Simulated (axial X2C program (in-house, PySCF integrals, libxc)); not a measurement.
# RfCl: Ω levels from open-shell CI on d2 s1 p(π)0

Aim: the spin–orbit levels of RfCl that arise from the configuration d2 s1 p(π)0 of Rf, and how they move with the bond.

Program: an in-house X2C program for linear molecules on PySCF integrals. Level of theory: two-component X2C, average-of-configuration Hartree–Fock and CI in the open shells. These are calculated values, not measurements.

All values are calculated.

### Step 1. Input

File task.json:

```json
{
 "zs": [
  104,
  17
 ],
 "q": 0,
 "bas": [
  "dyall-v3z",
  "dyall-av3z"
 ],
 "r0": 2.56,
 "metal": 0,
 "shells": [
  [
   2,
   [
    0,
    1,
    2
   ],
   2
  ],
  [
   0,
   [
    0
   ],
   1
  ],
  [
   1,
   [
    1
   ],
   0
  ]
 ],
 "fix": 0,
 "emax": 3.2,
 "nroots": 4
}
```

Keys: zs atomic numbers; q charge; bas basis sets; r0 starting distance in Å; metal index of the metal atom; shells open shells as [l, |m| values, electrons]; fix electron count of the first shell held; emax energy window in eV; nroots roots for each Ω.

Run with:

```console
$ python soci.py task.json out
```

Two-component X2C with atomic mean-field Coulomb and Gaunt terms, basis Rf dyall-v3z, Cl dyall-av3z (cores contracted in-house). Orbitals come from Hartree–Fock averaged over the configuration Rf d2 s1 p(π)0; CI then distributes these electrons over the d, s, p(π) shells of Rf.

### Step 2. CI at R = 2.458 Å

Output:

```text
average of configuration d2 s1 p(π)0
basis functions 266  fitting functions 1271
iter      average energy  largest gradient
   1     -39085.911944324   6.30e+01
   2     -39086.883620101   4.76e+01
   3     -39087.631122086   4.00e+01
   4     -39088.165535310   3.19e+01
   5     -39088.616335038   1.26e+01
   6     -39088.693745372   7.79e-01
   7     -39088.701164625   4.86e-01
   8     -39088.702195920   1.19e-01
   9     -39088.702530067   1.78e-01
  10     -39088.702597372   1.31e-02
  11     -39088.702608092   1.87e-02
  12     -39088.702609461   4.77e-03
  13     -39088.702609950   3.22e-03
  14     -39088.702610231   2.40e-03
  15     -39088.702610335   1.31e-03
  16     -39088.702610391   5.36e-04
  17     -39088.702610411   5.17e-04
  18     -39088.702610420   3.71e-04
  19     -39088.702610425   2.87e-04
  20     -39088.702610428   1.21e-04
  21     -39088.702610429   1.05e-04
  22     -39088.702610430   2.79e-05
  23     -39088.702610430   1.57e-05
converged
CI levels
2*Omega        energy/Eh    cm-1   g(par)  dipole/D  leading shell counts
    3    -39088.83307503        0   2.168   -2.724  {'1 2 0': 0.84, '2 1 0': 0.104, '3 0 0': 0.051}
    1    -39088.82981665      715   0.529   -1.853  {'1 2 0': 0.814, '2 1 0': 0.133, '3 0 0': 0.048}
    5    -39088.81160471     4712   6.007   -2.827  {'1 2 0': 0.833, '2 1 0': 0.115, '3 0 0': 0.046}
    3    -39088.80335451     6523   3.771   -2.598  {'1 2 0': 0.8, '2 1 0': 0.147, '3 0 0': 0.049}
    1    -39088.79589790     8159   1.309   -2.094  {'1 2 0': 0.783, '2 1 0': 0.163, '3 0 0': 0.051}
    3    -39088.78503771    10543   0.850   -2.608  {'2 1 0': 0.963, '1 2 0': 0.032}
    5    -39088.77544296    12649   4.925   -2.383  {'2 1 0': 0.981}
    1    -39088.77198861    13407   0.436   -2.040  {'2 1 0': 0.926, '1 2 0': 0.062}
    3    -39088.76752565    14386   3.435   -2.509  {'2 1 0': 0.961, '1 2 0': 0.032}
    1    -39088.76167184    15671   1.157   -2.443  {'2 1 0': 0.961, '1 2 0': 0.031}
    7    -39088.76072314    15879   8.430   -2.652  {'2 1 0': 0.991}
    5    -39088.75739233    16610   6.706   -2.729  {'2 1 0': 0.992}
    9    -39088.74456539    19426  11.903   -3.456  {'2 1 0': 0.993}
    5    -39088.73625541    21249   6.165   -2.863  {'2 1 0': 0.988}
    7    -39088.73568559    21375   9.301   -2.396  {'2 1 0': 0.99}
```

Dipoles in the output refer to the first atom as origin.

Wall time 3.9 s (1 thread of Arm Neoverse V1, shared host); peak memory 0.47 GiB.

Active spinors (ω > 0; filled shells left out):

```csv
shell,ω,ε (eV),character
d,1/2,0.38,"60% Rf d, 36% Rf p"
d,3/2,0.56,98% Rf d
d,5/2,0.93,99% Rf d
d,3/2,1.16,"81% Rf d, 12% Rf p"
d,1/2,1.19,"74% Rf d, 17% Rf p, 3% Cl d"
s,1/2,-4.44,"66% Rf s, 10% Rf p, 10% Rf d"
p(π),1/2,2.54,"91% Rf p, 3% Cl d"
p(π),3/2,2.99,"94% Rf p, 3% Cl d"
```

The levels:

```csv
Ω,energy (cm⁻¹),g∥,μ (D),configuration
3/2,0,2.17,-2.72,84% d1 s2 + 10% d2 s1
1/2,715,0.53,-1.85,81% d1 s2 + 13% d2 s1
5/2,4712,6.01,-2.83,83% d1 s2 + 12% d2 s1
3/2,6523,3.77,-2.60,80% d1 s2 + 15% d2 s1
1/2,8159,1.31,-2.09,78% d1 s2 + 16% d2 s1
3/2,10543,0.85,-2.61,96% d2 s1
5/2,12649,4.92,-2.38,98% d2 s1
1/2,13407,0.44,-2.04,93% d2 s1 + 6% d1 s2
3/2,14386,3.44,-2.51,96% d2 s1
1/2,15671,1.16,-2.44,96% d2 s1
7/2,15879,8.43,-2.65,99% d2 s1
5/2,16610,6.71,-2.73,99% d2 s1
9/2,19426,11.90,-3.46,99% d2 s1
5/2,21249,6.16,-2.86,99% d2 s1
7/2,21375,9.30,-2.40,99% d2 s1
```

g∥ is the magnitude of 2⟨Lz + ge Sz⟩ for the +Ω component. μ is positive if the Cl end is positive.

### Step 3. The same at R = 2.372 Å

```csv
Ω,energy (cm⁻¹),g∥,μ (D),configuration
3/2,0,2.15,-2.13,83% d1 s2 + 11% d2 s1
1/2,634,0.53,-1.24,82% d1 s2 + 13% d2 s1
5/2,4638,6.01,-2.25,83% d1 s2 + 12% d2 s1
3/2,6614,3.79,-1.95,80% d1 s2 + 15% d2 s1
1/2,8310,1.31,-1.40,79% d1 s2 + 16% d2 s1
3/2,10510,0.81,-2.04,96% d2 s1
5/2,12672,4.91,-1.79,98% d2 s1
1/2,13589,0.43,-1.44,93% d2 s1 + 6% d1 s2
3/2,14537,3.47,-1.89,96% d2 s1
1/2,15870,1.13,-1.85,96% d2 s1
```

### Step 4. What came out

```
                 quantity                                      value
lowest level of the model  Ω = 3/2, g∥ = 2.17, 84% d1 s2 + 10% d2 s1
               next level                   Ω = 1/2, 715 cm⁻¹ higher
```

In the lowest level ⟨Sz⟩ = -0.41 and ⟨Lz⟩ = 1.91; its leading determinant has weight 0.84 among 82. From 2.458 to 2.372 Å the gap from the lowest to the fifth level goes from 8159 to 8310 cm⁻¹. There is no dynamic correlation: spin–orbit spacings and, for f shells, spacings inside one term are the most reliable numbers, splittings between terms come out too wide, and energies between configurations are not reliable, so the lowest level need not be the ground state of the molecule. The lowest levels belong to d1 s2, not to the averaged configuration, so orbitals and distance suit them less well. For d shells the ligand-field splittings (σ, π, δ) and their order can be off by a thousand cm⁻¹ or more. At most 4 roots were kept for each Ω > 0 (twice that for Ω = 0) within 3.2 eV of the lowest, so higher up levels can be missing between those listed; levels with Ω > 0 are doubly degenerate and listed once, Ω = 0 levels singly. Some active spinors are only partly of the character that their shell is named for, so the shell names and counts are nominal. States that fill the shells left empty in the average are placed too high.
